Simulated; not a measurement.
# TiBr3: a trial structure relaxed, part 3 of 3

Where does TiBr3 go from the start given, A15 type (Pm-3n, No. 223)?

DFT PBE, scalar-relativistic, plane waves, PAW.

## Step 4: Full relaxation

File input.yaml:

```yaml
crystal:
  lattice:
    - [5.7749778316, 0.0, 0.0]
    - [0.0, 5.7749778316, 0.0]
    - [0.0, 0.0, 5.7749778316]
  atoms:
    - { symbol: Ti, position: [0.0, 0.0, 0.0], spin: 1.86 }
    - { symbol: Ti, position: [0.5, 0.5, 0.5], spin: 1.86 }
    - { symbol: Br, position: [0.0, 0.5, 0.25] }
    - { symbol: Br, position: [0.0, 0.5, 0.75] }
    - { symbol: Br, position: [0.25, 0.0, 0.5] }
    - { symbol: Br, position: [0.75, 0.0, 0.5] }
    - { symbol: Br, position: [0.5, 0.75, 0.0] }
    - { symbol: Br, position: [0.5, 0.25, 0.0] }
basis:
  ecutwfc: 420
kpoints:
  mp_grid: { grid: [8, 8, 8] }
hamiltonian:
  xc: pbe
scf:
  occupations: { method: gaussian, width: 0.1 }
output:
  forces: true
  stress: true
  eigenvalues: true
  populations: true
  write_density: true
  write_potential: true
  elf: true
  volumetric_format: npy
magnetization:
  spin_polarized: true
relax:
  adjacent_minimum: "off"
  f_tol: 0.01
  max_steps: 80
  cell: { stress_tol: 0.05 }
```

Command:

```console
dft run input.yaml --threads 1 --pin off --max-ram 2560MiB --backend cpu --events-out ev --progress --plain --runs-dir out
```

The log of the run:

```text
Warning: RAYON_NUM_THREADS=1 ignored (pool sized by the plan → 1); use --threads N
Engine: dft, x86_64-unknown-linux-gnu
Pseudopotentials: kind: paw
Pseudopotential: Ti, paw, valence charge 12, recommended cutoff 420 eV (normal), Ti.paw
Pseudopotential: Br, paw, valence charge 7, recommended cutoff 420 eV (normal), Br.paw
Functional definition: PBE
  parameter kappa = 0.804
  parameter beta = 0.06672455060314922
  exchange = pbe_x(kappa = kappa, mu = beta*pi^2/3)
  correlation = pbe_c(beta = beta)
Crystal: 8 atoms, lattice volume = 192.598 Å³
Basis set: ecut = 420 eV, 3791 PW (Γ), exchange–correlation on 80×80×80 points (8 copies of the dense FFT grid, shifted against one another)
Bands: 43, of which v1, the nominal top of the filled ones, is band 33 counted from 1 (32 counted from 0)
Symmetry: 48 space group operations
Space group: Pm-3n (ITA 223), of the structure as read, at distance tolerance 5.8e-5 Å
Magnetic group: BNS 223.104 (UNI 1606), of the structure as read, at distance tolerance 5.8e-5 Å
k-points: 35 of 512
Non-local potential: Ti, projectors of the file, l = 0: 3, l = 1: 2, l = 2: 3, l = 3: 1
Non-local potential: Br, projectors of the file, l = 0: 2, l = 1: 2, l = 2: 2
PAW form: soft (Blöchl's): semilocal exchange-correlation on the pseudo side does not see the compensation charge
PAW one-centre angular grid: Ti, 590 points (default); XC on 64 Gauss nodes
PAW one-centre angular grid: Br, 110 points (default); XC on 64 Gauss nodes
Initial density: superposition of atomic densities (chi_scale 0.1, normalization cell, long waves kept (reshape's long-wave potential 0.00 eV rms))
Starting moments: Σ|m| = 3.72 μB on 2 of 8 sites
Initial wavefunctions: pseudopotential atomic-orbital guess
Functional: x = pbe(κ = 0.804, μ = 0.2195149727645171), c = pbe(β = 0.06672455060314922)
SCF iter   1: F=—  HF=-21698.966717 eV  |F-HF|=—  |Δ(HF+E_count)|=         —  Δρ=3.36e-2 (↑3.36e-2 ↓1.50e-2)  dr2=6.84e0  dr2_m=2.16e-1  M=4.131 μB ∫|m|=4.422 μB  β_m=0.30  ethr=3.10e-3  ⟨swp⟩=7.3  Hψ=12998  notcnv=0
Mixer restart at iter 1: flushing history
preconditioner: auto → Kerker (q_TF=auto, 2.282 Å⁻¹)  [metal: Δε(μ)=0.012 eV  Ē_g=6.904 eV  σ=0.100 eV  W_gap=0.07  n_scr=32 (ndim 8)  ℏωp=18.9 eV  f_vac=0.000  D(μ)=13.18/eV (n_scr^D=146)]
spin=Collinear: Kerker preconditioning applied to the charge; magnetization (m = ρ↑ − ρ↓) channel mixes plain (no charge-response kernel on spin).
SCF iter   2: F=—  HF=-21699.307970 eV  |F-HF|=—  |Δ(HF+E_count)|=   3.41e-1  Δρ=1.74e-2 (↑1.74e-2 ↓9.77e-3)  dr2=2.14e0  dr2_m=5.32e-2  M=3.939 μB ∫|m|=4.354 μB  β_m=0.45  ethr=3.10e-3  ⟨swp⟩=2.8  Hψ=4571  notcnv=0  defer=127
SCF iter   3: F=—  HF=-21699.268042 eV  |F-HF|=—  |Δ(HF+E_count)|=   3.99e-2  Δρ=8.67e-3 (↑8.67e-3 ↓4.30e-3)  dr2=8.86e-2  dr2_m=3.64e-2  M=3.518 μB ∫|m|=4.295 μB  β_m=0.73  ethr=3.10e-3  ⟨swp⟩=2.7  Hψ=4794  notcnv=0  defer=126
SCF iter   4: F=—  HF=-21699.361799 eV  |F-HF|=—  |Δ(HF+E_count)|=         —  Δρ=3.82e-3 (↑3.82e-3 ↓1.71e-3)  dr2=3.29e-2  dr2_m=8.67e-3  M=3.115 μB ∫|m|=4.262 μB  β_m=0.73  ethr=1.34e-4  ⟨swp⟩=2.3  Hψ=6213  notcnv=0  defer=121
Mixer restart at iter 4: flushing history
SCF iter   5: F=—  HF=-21699.373897 eV  |F-HF|=—  |Δ(HF+E_count)|=   1.21e-2  Δρ=1.69e-3 (↑1.69e-3 ↓6.20e-4)  dr2=4.75e-3  dr2_m=1.19e-3  M=3.142 μB ∫|m|=4.270 μB  β_m=0.84  ethr=4.99e-5  ⟨swp⟩=2.1  Hψ=5721  notcnv=0  defer=105
SCF iter   6: F=—  HF=-21699.375345 eV  |F-HF|=—  |Δ(HF+E_count)|=   1.45e-3  Δρ=6.74e-4 (↑6.74e-4 ↓2.05e-4)  dr2=4.47e-4  dr2_m=1.93e-4  M=3.163 μB ∫|m|=4.267 μB  β_m=0.92  ethr=7.20e-6  ⟨swp⟩=2.0  Hψ=5832  notcnv=0  defer=105
SCF iter   7: F=—  HF=-21699.376221 eV  |F-HF|=—  |Δ(HF+E_count)|=   8.76e-4  Δρ=5.90e-4 (↑5.90e-4 ↓2.39e-4)  dr2=1.17e-3  dr2_m=1.74e-4  M=3.205 μB ∫|m|=4.268 μB  β_m=0.92  ethr=6.77e-7  ⟨swp⟩=2.5  Hψ=5527  notcnv=0  defer=99
SCF iter   8: F=—  HF=-21699.376082 eV  |F-HF|=—  |Δ(HF+E_count)|=   1.39e-4  Δρ=3.13e-4 (↑3.13e-4 ↓1.13e-4)  dr2=1.99e-4  dr2_m=5.27e-5  M=3.194 μB ∫|m|=4.257 μB  β_m=0.96  ethr=6.77e-7  ⟨swp⟩=2.1  Hψ=5400  notcnv=0  defer=99
SCF iter   9: F=—  HF=-21699.376241 eV  |F-HF|=—  |Δ(HF+E_count)|=   1.59e-4  Δρ=1.28e-4 (↑1.28e-4 ↓4.84e-5)  dr2=4.11e-5  dr2_m=9.22e-6  M=3.193 μB ∫|m|=4.256 μB  β_m=0.98  ethr=3.02e-7  ⟨swp⟩=2.9  Hψ=5659  notcnv=0  defer=99
SCF iter  10: F=—  HF=-21699.376232 eV  |F-HF|=—  |Δ(HF+E_count)|=   8.97e-6  Δρ=1.73e-5 (↑1.73e-5 ↓6.64e-6)  dr2=7.66e-7  dr2_m=1.53e-7  M=3.194 μB ∫|m|=4.257 μB  β_m=0.99  ethr=6.23e-8  ⟨swp⟩=2.5  Hψ=5382  notcnv=0  defer=99
SCF iter  11: F=—  HF=-21699.376233 eV  |F-HF|=—  |Δ(HF+E_count)|=   3.18e-7  Δρ=2.69e-6 (↑2.69e-6 ↓7.94e-7)  dr2=4.36e-8  dr2_m=2.64e-9  M=3.194 μB ∫|m|=4.257 μB  β_m=0.99  ethr=1.16e-9  ⟨swp⟩=2.0  Hψ=5138  notcnv=0  defer=99
SCF iter  12: F=-21699.376233 eV  HF=-21699.376233 eV  |F-HF|=9.13e-10  |Δ(HF+E_count)|=   2.36e-9  Δρ=4.01e-7 (↑4.01e-7 ↓2.24e-7)  dr2=1.46e-9  dr2_m=2.82e-11  M=3.194 μB ∫|m|=4.257 μB  ethr=6.61e-11  ⟨swp⟩=9.9  Hψ=19422  notcnv=0
SCF 1 converged in 12 iterations: F = -21699.376233 eV  dr2 = 1.46e-9
relax step   1: F+E_penalty+E_count = -21699.37623271 eV  Δ(F+E_penalty+E_count) = +0.000e0 eV  max|allowed force component| = 2.476e-17 eV/Å  Δτ_max = 0.0000 Å  P = +0.176 GPa  Ω = 192.598 Å³  (12 SCF iters, dr2 threshold 1.00e-7 eV, accepted)
[... 16 lines left out ...]
relax step   2: F+E_penalty+E_count = -21699.37654278 eV  Δ(F+E_penalty+E_count) = -3.101e-4 eV  max|allowed force component| = 3.477e-17 eV/Å  Δτ_max = 0.0000 Å  P = -0.030 GPa  Ω = 193.510 Å³  energy of the carried Pulay correction = -1.024e-4 eV  (8 SCF iters, dr2 threshold 7.73e-8 eV, accepted)
[... 12 lines left out ...]
relax step   3: F+E_penalty+E_count = -21699.37664350 eV  Δ(F+E_penalty+E_count) = -1.007e-4 eV  max|allowed force component| = 3.473e-17 eV/Å  Δτ_max = 0.0000 Å  P = -0.031 GPa  Ω = 193.510 Å³  stress off target by 3.05e-2 GPa  SCF on the basis re-selected at this cell (its energy is not comparable with the rows above)  (7 SCF iters)
basis re-selected at this cell: Δ(F+E_penalty+E_count) = -1.007e-4 eV, ΔP = -0.000 GPa vs the last step (what re-selecting the basis moved, of the pressure what is left beyond the Pulay correction that the steps carried, after the strain that the cell walked since its last selection, with what the two solves' SCF thresholds leave and, on support functions, any second-order correction that the steps lacked; it is no measure of the basis error at this ecutwfc). This SCF's stress stands 3.05e-2 GPa from its target on what of the cell is left free (relax.cell.stress_tol is 5.00e-2 GPa) and its largest allowed force component is 3.47e-17 eV/Å (relax.f_tol is 1.00e-2 eV/Å): within both
SCF converged after 7 iterations
Magnetization: 3.1988 μB (34.5994 up, 31.4006 down)
Absolute magnetization: 4.2603 μB (∫|ρ↑−ρ↓|, with the PAW one-centre terms)
Spin contamination: 0.3379 ħ² per cell (⟨S²⟩ above its minimum at these occupations)
Per-site moments (μB) at R_I (Å): [(1.6821629172206276, 1.3337784375338149), (1.682162917220628, 1.3337784375338146), (-0.08039031129960543, 1.1929677012996265), (-0.08039031129960536, 1.1929677012996265), (-0.08039031129960517, 1.1929677012996265), (-0.0803903112996054, 1.1929677012996265), (-0.0803903112996052, 1.1929677012996265), (-0.08039031129960508, 1.1929677012996265)]
Free energy (F): -21699.376643 eV
Harris-Foulkes:  -21699.376643 eV  (|F-HF|=6.55e-11)
Internal energy: -21699.318805 eV  (E = F + TS)
E sigma→0 (E₀):  -21699.347724 eV
Entropy (-TS):   -0.057838 eV (-7.230 meV/atom)
Fermi energy:    7.352613 eV
--- Per-component energies (eV) ---
  E_band       = -459.241431
  E_kinetic    = 1333.723260
  E_local      = -3202.330226  (includes V_loc(G=0)·N_el)
  E_nonlocal   = 450.373016
  E_hartree    = 1115.422394
  E_xc         = -1773.402792
  E_vxc        = -854.577953  (∫ρ·V_xc dr)
  E_paw        = -15580.105497  (= ΣΔE_a)
  E_vpaw       = -417.275017  (= ΣTr[D̂ρ^β])
  E_aug_tail   = 0.000292  (compensation charges beyond the density's cutoff)
  E_ewald      = -4042.999252
  E_smearing   = -0.057838  (= −TS)
  E_closure    = -0.000000  (closes the sum)
  Σ components = -21699.376643   (vs F -21699.376643, Δ=0.00e0)
--- Forces (eV/Å), atoms counted from 1 ---
  atom   1  Ti     0.00000000    -0.00000000     0.00000000
  atom   2  Ti     0.00000000    -0.00000000     0.00000000
  atom   3  Br     0.00000000     0.00000000     0.00000000
  atom   4  Br    -0.00000000    -0.00000000    -0.00000000
  atom   5  Br     0.00000000     0.00000000    -0.00000000
  atom   6  Br    -0.00000000    -0.00000000     0.00000000
  atom   7  Br    -0.00000000     0.00000000     0.00000000
  atom   8  Br     0.00000000    -0.00000000    -0.00000000
  max |Σ_I F_I| component: 1.82e-17 eV/Å
--- Stress (GPa, compression-positive) ---
       -0.030538       0.000000       0.000000
        0.000000      -0.030538       0.000000
        0.000000       0.000000      -0.030538
  P = ⅓ Tr σ = -0.0305 GPa (-0.305 kbar)
--- Band table (eV; the first three rows and the last of 70) ---
  k-point 0 ↑: bands = ["-51.2081", "-51.2081", "-27.4634", "-27.4634", "-27.4634", "-27.4627", "-27.4627", "-27.4627", "-9.1795", "-8.2413", "-8.2413", "-7.1169", "-7.1169", "-7.1169", "1.3274", "1.3274", "1.7745", "2.0725", "2.0725", "2.0725", "3.6641", "3.6641", "3.6641", "4.6048", "4.6048", "4.6048", "4.9155", "4.9155", "4.9155", "7.4877", "7.4877", "7.5536", "7.5536", "7.5536", "7.7364", "7.7364", "7.7364", "7.7884", "7.7884", "7.8974", "7.8974", "7.8974", "8.2790"]
[... 3 lines left out ...]
--- Relaxed structure (2 steps of the walk, 2 accepted, 1 SCFs on fresh bases) ---
  F+E_penalty+E_count = -21699.37664350 eV   max|allowed force component| = 3.473e-17 eV/Å   (the final SCF, on the basis selected at the relaxed cell)
  cell:  # Å, volume = 193.5103 Å³
    - [5.784085824483038, -3.234960453462935e-35, 0.0]
    - [-3.234960453462935e-35, 5.784085824483038, 1.6049416203226965e-35]
    - [0.0, 1.6049416203226965e-35, 5.784085824483038]
  atoms:
    - { symbol: Ti, position: [2.9007173101956303e-35, -3.376209144726199e-36, 6.079347656098627e-36] }
    - { symbol: Ti, position: [0.5, 0.5, 0.5] }
    - { symbol: Br, position: [3.595499899464045e-35, 0.5, 0.25] }
    - { symbol: Br, position: [-1.9627608146832707e-35, 0.5, 0.75] }
    - { symbol: Br, position: [0.25, -2.2482730349607595e-35, 0.5] }
    - { symbol: Br, position: [0.75, 7.200770179089676e-35, 0.5] }
    - { symbol: Br, position: [0.5, 0.75, -2.0322390736101123e-35] }
    - { symbol: Br, position: [0.5, 0.25, 1.8585434262930083e-35] }
--- Löwdin populations: 8 sites ---
  site symbol       q [e]    m [muB]
     0     Ti     11.0331     1.8668
     1     Ti     11.0331     1.8668
     2     Br      7.2638    -0.0952
     3     Br      7.2638    -0.0952
     4     Br      7.2638    -0.0952
     5     Br      7.2638    -0.0952
     6     Br      7.2638    -0.0952
     7     Br      7.2638    -0.0952
  spilling = 0.005319 (of n_electrons = 66.000000)
```

Run time: 84 s. Hardware: 1 thread of Intel Xeon 6975P-C (Granite Rapids), shared host; peak memory 0.79 GiB.

The steps of the relaxation:

| step | E - E(step 1) (eV/cell) | largest force component (eV/Å) | pressure (GPa) | volume (Å³) |
| --- | --- | --- | --- | --- |
| 1 | 0.0000 | 0.0000 | 0.18 | 192.60 |
| 2 | -0.0003 | 0.0000 | -0.03 | 193.51 |
| 3 | -0.0004 | 0.0000 | -0.03 | 193.51 |

Step 1 is the start. Step 3 repeats the geometry before it on a plane-wave basis chosen anew for that cell, so its energy need not be comparable with the rows above.

|  | before | after | change |
| --- | --- | --- | --- |
| a (Å) | 5.775 | 5.784 | +0.2 % |
| b (Å) | 5.775 | 5.784 | +0.2 % |
| c (Å) | 5.775 | 5.784 | +0.2 % |
| volume (Å³/atom) | 24.07 | 24.19 | +0.5 % |
| shortest distance (Å) | 2.887 | 2.892 | +0.2 % |
| space group (0.01 Å) | Pm-3n | Pm-3n | same |

The run keeps the 48 symmetry operations of the start, so it could not have lowered the symmetry.

Site by site:

```csv
atom,moment in the atom's sphere (μB),Löwdin electrons
Ti1,1.68,11.03
Ti2,1.68,11.03
Br3,-0.08,7.26
Br4,-0.08,7.26
Br5,-0.08,7.26
Br6,-0.08,7.26
Br7,-0.08,7.26
Br8,-0.08,7.26
```

The Löwdin counts miss 0.35 of the 66 electrons, which the atomic orbitals do not span, so they are no charges.

Density in a lattice plane of the grid's cell (edges 5.78 and 5.78 Å, at 0.000 of the third edge), which holds Ti and Br.

Ten even steps from '0' (0.05 e/Å³) to '9' (10.25 e/Å³):
```
874100000000000000000147
321000000000000000000012
000000000000000000000000
000000000000000000000000
000000000000000000000000
000000000000000000000000
000000000000000000000000
000001110000000001110000
000010001000000010001000
000000000000000000000000
000010001000000010001000
000001110000000001110000
000000000000000000000000
000000000000000000000000
000000000000000000000000
000000000000000000000000
000000000000000000000000
321000000000000000000012
874100000000000000000147
985100000000000000000158
```
Columns run along the first of these edges and rows up along the second, over one cell in 24 and 20 even steps from the bottom left corner. Atoms in the plane (fractional): Ti at (0.00, 0.00), Br at (0.25, 0.50), Br at (0.75, 0.50).

ELF in the same plane.

Ten even steps from ' ' (0.00) to '@' (0.89):
```
::==**==..    ........::::::........    ..==**==
******--..      ..................      ..--****
::::::..                                  ..::::
      ..........                  ..........    
    ..--++++++==::..          ..::==++++++--..  
..::++##%%@@%%%%##++::      ::++##%%%%@@%%##++::
..--**@@@@@@@@@@@@%%++::..::++%%@@@@@@@@@@@@**--
..==##@@@@##**##@@@@##--..--##@@@@##**##@@@@##==
::==%%@@**..  ..++@@%%==::==%%@@++..  ..**@@%%==
::==%%%%--      ==%%%%++::++%%%%==      --%%%%==
::==%%@@**..  ..++@@%%==::==%%@@++..  ..**@@%%==
..==##@@@@##**##@@@@##--..--##@@@@##**##@@@@##==
..--**@@@@@@@@@@@@%%++::..::++%%@@@@@@@@@@@@**--
..::++##%%@@%%%%##++::      ::++##%%%%@@%%##++::
    ..--++++++==::..          ..::==++++++--..  
      ..........                  ..........    
::::::..                                  ..::::
******--..      ..................      ..--****
::==**==..    ........::::::........    ..==**==
  ..++==..    ......::::::::::......    ..==++..
```
Columns run along the first of these edges and rows up along the second, over one cell in 24 and 20 even steps from the bottom left corner. Atoms in the plane (fractional): Ti at (0.00, 0.00), Br at (0.25, 0.50), Br at (0.75, 0.50).

Both are smooth fields of the valence electrons: close to the nuclei they are not physical.

Spin density (up less down) in a lattice plane of the grid's cell (edges 5.78 and 5.78 Å, at 0.000 of the third edge), which holds Ti and Br.

Ten even steps from '0' (-0.03 e/Å³) to '9' (1.51 e/Å³):
```
653100000000000000000135
122100000000000000000122
000000000000000000000000
000000000000000000000000
000000000000000000000000
000000000000000000000000
000000000000000000000000
000000000000000000000000
000000000000000000000000
000000000000000000000000
000000000000000000000000
000000000000000000000000
000000000000000000000000
000000000000000000000000
000000000000000000000000
000000000000000000000000
000000000000000000000000
122100000000000000000122
653100000000000000000135
973000000000000000000037
```
Columns run along the first of these edges and rows up along the second, over one cell in 24 and 20 even steps from the bottom left corner. Atoms in the plane (fractional): Ti at (0.00, 0.00), Br at (0.25, 0.50), Br at (0.75, 0.50).

Outside the cores ELF peaks at 0.90 in the shell around Br, 0.9 Å from Br.

## Step 5: Results

What follows sums up all 3 parts. Changes of volume or cell count from the first structure of part 1.

Formation energies count from the elements, computed with the same settings in runs not shown here.

```
                          quantity                                                                      value
                              cell  a = 5.784 Å, b = 5.784 Å, c = 5.784 Å, α = 90.00°, β = 90.00°, γ = 90.00°
                       space group                                                            Pm-3n (No. 223)
                            volume                                                              24.19 Å³/atom
                   gap on the mesh                                                               none (metal)
formation energy from the elements                                                             -0.116 eV/atom
                    largest moment                                                                    1.68 μB
```

**Reading.** The space group stayed Pm-3n, and from the first guess the volume went from 28.59 to 24.19 Å³/atom. With -0.12 eV/atom it lies under the elements, which doesn't yet make it stable against other compounds of them.
